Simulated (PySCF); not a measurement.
# SeBr⁻: changing the method

What do other methods print for SeBr⁻?

Method: each script names its method and basis; program: PySCF 2.14.0.

1 further run of the same task is left out (it didn't finish).

## (1) The starting structure

SeBr⁻: 2 atoms, charge -1, spin multiplicity 1.

Bond lengths: Se1–Br2 2.097 Å.

## (2) The run that the others are compared with

File input.py:

```python
from pyscf import gto, scf, mp

mol = gto.M(
    atom='Se 0 0 0; Br 0 0 2.097',
    basis='sto-3g',
    charge=-1,
    spin=0,
    symmetry=True,
    verbose=3,
)
mf = scf.RHF(mol)
mf.kernel()
mp.MP2(mf, frozen=18).kernel()
mf.dip_moment()
print('orbital energies (hartree):', mf.mo_energy[..., max(0, mol.nelec[1]-3):mol.nelec[0]+3].round(4))
```

Started as:

```sh
$ OMP_NUM_THREADS=1 python input.py
```

The program printed:

```text
converged SCF energy = -4918.09897331079
E(RMP2) = -4918.10863087498  E_corr = -0.0096575641842435
E(SCS-RMP2) = -4918.11056238781  E_corr = -0.0115890770210922

WARN: System has nonzero charge -1; the dipole moment is origin-dependent.
Location of origin: [0. 0. 0.]

Dipole moment(X, Y, Z, Debye):  0.00000,  0.00000, -2.78688
orbital energies (hartree): [-0.0984  0.0895  0.0895  0.6289]
```

It took 0.74 s on 1 thread of Intel Xeon Platinum 8559C, shared host; peak memory 0.11 GiB.

It gives: E(SCF) = -4918.098973 Eh, E(MP2) − E(SCF) = -0.00966 Eh.

The bond length is a typed value, not an optimised one. The dipole of an ion depends on the origin.

## (3) Stability test

Variant 1 changes step after the SCF: mp2 → stability; point-group symmetry: on → off.

File input.py:

```python
from pyscf import gto, scf

mol = gto.M(
    atom='Se 0 0 0; Br 0 0 2.097',
    basis='sto-3g',
    charge=-1,
    spin=0,
    verbose=3,
)
mf = scf.RHF(mol)
mf.kernel()
mf.stability(internal=True, external=True)
mf.dip_moment()
print('orbital energies (hartree):', mf.mo_energy[..., max(0, mol.nelec[1]-3):mol.nelec[0]+3].round(4))
```

Started as:

```sh
$ OMP_NUM_THREADS=1 python input.py
```

The program printed:

```text
converged SCF energy = -4918.09897331079
<class 'pyscf.scf.hf.RHF'> wavefunction is stable in the internal stability analysis
<class 'pyscf.scf.hf.RHF'> wavefunction is stable in the real -> complex stability analysis
<class 'pyscf.scf.hf.RHF'> wavefunction is stable in the RHF/RKS -> UHF/UKS stability analysis

WARN: System has nonzero charge -1; the dipole moment is origin-dependent.
Location of origin: [0. 0. 0.]

Dipole moment(X, Y, Z, Debye): -0.00000,  0.00000, -2.78688
orbital energies (hartree): [-0.0984  0.0895  0.0895  0.6289]
```

It took 0.75 s on 1 thread of Intel Xeon Platinum 8559C, shared host.

Outcome: E(SCF) = -4918.098973 Eh (no change), internal stable; real -> complex stable; RHF/RKS -> UHF/UKS stable.

## (4) Frozen orbitals 19

Variant 2 changes frozen orbitals: 18 → 19.

Changes to input.py since step 2:

```diff
@@ -12,3 +12,3 @@
 mf.kernel()
-mp.MP2(mf, frozen=18).kernel()
+mp.MP2(mf, frozen=19).kernel()
 mf.dip_moment()
```

Started as:

```sh
$ OMP_NUM_THREADS=1 python input.py
```

The program printed:

```text
converged SCF energy = -4918.09897331079
E(RMP2) = -4918.1086104881  E_corr = -0.00963717731187789
E(SCS-RMP2) = -4918.11053792357  E_corr = -0.0115646127742535

WARN: System has nonzero charge -1; the dipole moment is origin-dependent.
Location of origin: [0. 0. 0.]

Dipole moment(X, Y, Z, Debye):  0.00000,  0.00000, -2.78688
orbital energies (hartree): [-0.0984  0.0895  0.0895  0.6289]
```

Wall time 0.7 s (1 thread of Intel Xeon Platinum 8559C, shared host).

This run: E(SCF) = -4918.098973 Eh (no change), E(MP2) − E(SCF) = -0.00964 Eh.

## (5) TDA

Variant 3 changes step after the SCF: mp2 → tda; number of roots: none → 4.

Changes to input.py since step 2:

```diff
@@ -1,2 +1,2 @@
-from pyscf import gto, scf, mp
+from pyscf import gto, scf, tdscf
 
@@ -12,3 +12,6 @@
 mf.kernel()
-mp.MP2(mf, frozen=18).kernel()
+td = tdscf.TDA(mf)
+td.nstates = 4
+td.kernel()
+td.analyze()
 mf.dip_moment()
```

Started as:

```sh
$ OMP_NUM_THREADS=1 python input.py
```

The program printed:

```text
converged SCF energy = -4918.09897331079
Excitation energies (eV)
[ 6.20650552  6.20650552 12.08044758 12.08044758]

** Singlet excitation energies and oscillator strengths **
Excited State   1:  E1y      6.20651 eV    199.76 nm  f=0.0248
Excited State   2:  E1x      6.20651 eV    199.76 nm  f=0.0248
Excited State   3:  E1x     12.08045 eV    102.63 nm  f=0.0063
Excited State   4:  E1y     12.08045 eV    102.63 nm  f=0.0063

WARN: System has nonzero charge -1; the dipole moment is origin-dependent.
Location of origin: [0. 0. 0.]

Dipole moment(X, Y, Z, Debye):  0.00000,  0.00000, -2.78688
orbital energies (hartree): [-0.0984  0.0895  0.0895  0.6289]
```

Run time: 0.64 s. Hardware: 1 thread of Intel Xeon Platinum 8559C, shared host.

This run: E(SCF) = -4918.098973 Eh (no change), excitations 6.21, 6.21, 12.08, 12.08 eV.

Spectrum from the printed roots.

```json
{"excitation energy (eV)": "6.21", "relative intensity": "100"}
{"excitation energy (eV)": "12.08", "relative intensity": "25"}
```

## (6) Frozen orbitals none

Variant 4 changes frozen orbitals: 18 → none.

Changes to input.py since step 2:

```diff
@@ -12,3 +12,3 @@
 mf.kernel()
-mp.MP2(mf, frozen=18).kernel()
+mp.MP2(mf).kernel()
 mf.dip_moment()
```

Started as:

```sh
$ OMP_NUM_THREADS=1 python input.py
```

The program printed:

```text
converged SCF energy = -4918.09897331079
E(RMP2) = -4918.10870886728  E_corr = -0.00973555648344512
E(SCS-RMP2) = -4918.11065597857  E_corr = -0.0116826677801341

WARN: System has nonzero charge -1; the dipole moment is origin-dependent.
Location of origin: [0. 0. 0.]

Dipole moment(X, Y, Z, Debye):  0.00000,  0.00000, -2.78688
orbital energies (hartree): [-0.0984  0.0895  0.0895  0.6289]
```

Run time: 0.7 s. Hardware: 1 thread of Intel Xeon Platinum 8559C, shared host.

Outcome: E(SCF) = -4918.098973 Eh (no change), E(MP2) − E(SCF) = -0.00974 Eh.

## (7) Side by side

| run | E(SCF) (hartree) | from base (eV) | gap (eV) | after the SCF |
| --- | --- | --- | --- | --- |
| base | -4918.098973 | 0 | 14.68 | MP2 correlation -0.263 eV, core frozen |
| stability test | -4918.098973 | 0.0000 | 14.68 | stable |
| frozen orbitals 19 | -4918.098973 | 0.0000 | 14.68 | MP2 correlation -0.262 eV, core frozen |
| TDA | -4918.098973 | 0.0000 | 14.68 | lowest root found 6.21 eV |
| frozen orbitals none | -4918.098973 | 0.0000 | 14.68 | MP2 correlation -0.265 eV |

Wall time on 1 thread of Intel Xeon Platinum 8559C, shared host, start-up included: base 0.74 s; stability test 0.75 s; frozen orbitals 19 0.7 s; TDA 0.64 s; frozen orbitals none 0.7 s.

The highest filled level of this anion is positive: the basis lacks diffuse functions or the electron is not bound, so these numbers hang on the basis.
